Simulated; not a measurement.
# PbS2: a single-point run

Aim: a sound single-point run of PbS2. The structure is shown as the input types it. The cell is built on a prototype (fluorite) and needn't be the phase found in nature.

Method: density functional or hybrid calculation with the settings of its input, plane waves (as first typed).

## (1) Starting point

The structure is cubic, space group Fm-3m (No. 225). Conventional cell: a = 6.730 Å, b = 6.730 Å, c = 6.730 Å, α = 90.00°, β = 90.00°, γ = 90.00°. Pb (site symmetry m-3m) has 8 S at 2.91 Å as nearest neighbours. S (site symmetry -43m) is surrounded by 4 Pb at 2.91 Å.

Structure file:

```xyz
3
Lattice="0.0000 3.3652 3.3652 3.3652 0.0000 3.3652 3.3652 3.3652 0.0000" Properties=species:S:1:pos:R:3 pbc="T T T"
Pb    0.0000    0.0000    0.0000
S     1.6826    1.6826    1.6826
S     5.0478    5.0478    5.0478
```

## (2) Input and run

Input file input.yaml:

```yaml
crystal:
  lattice:
    - [0.0, 3.3652050266, 3.3652050266]
    - [3.3652050266, 0.0, 3.3652050266]
    - [3.3652050266, 3.3652050266, 0.0]
  atoms:
    - { symbol: Pb, position: [0.0, 0.0, 0.0] }
    - { symbol: S, position: [0.25, 0.25, 0.25] }
    - { symbol: S, position: [0.75, 0.75, 0.75] }
kpoints:
  mp_grid: { grid: [4, 4, 4] }
hamiltonian:
  xc: pbesol
scf:
  occupations: { method: fermi_dirac, width: 0.02 }
  n_extra_bands: 4
  mixing: { beta: 5.0 }
  max_iter: 77
output:
  forces: true
  stress: true
  eigenvalues: true
```

Started as:

```sh
dft run input.yaml --threads 4 --pin off --max-ram 3686MiB --backend cpu --events-out ev --progress --plain --runs-dir out
```

**Question.** How will this run end, and is anything wrong with its input?

Nothing was computed: the input was turned down at the start. Its message: «invalid value for `scf.mixing.beta`: must be finite and in (0, 1]; got 5»

In the input, scf.mixing.beta is 5.0. The program checks this value's range before starting, and it fails the check.

The cure: delete scf.mixing.beta (the default then holds).

Time and hardware: the run behind this (3 atoms in its input) lasted 0.09 s of wall time on 4 threads (processor not recorded). The program was a development build.
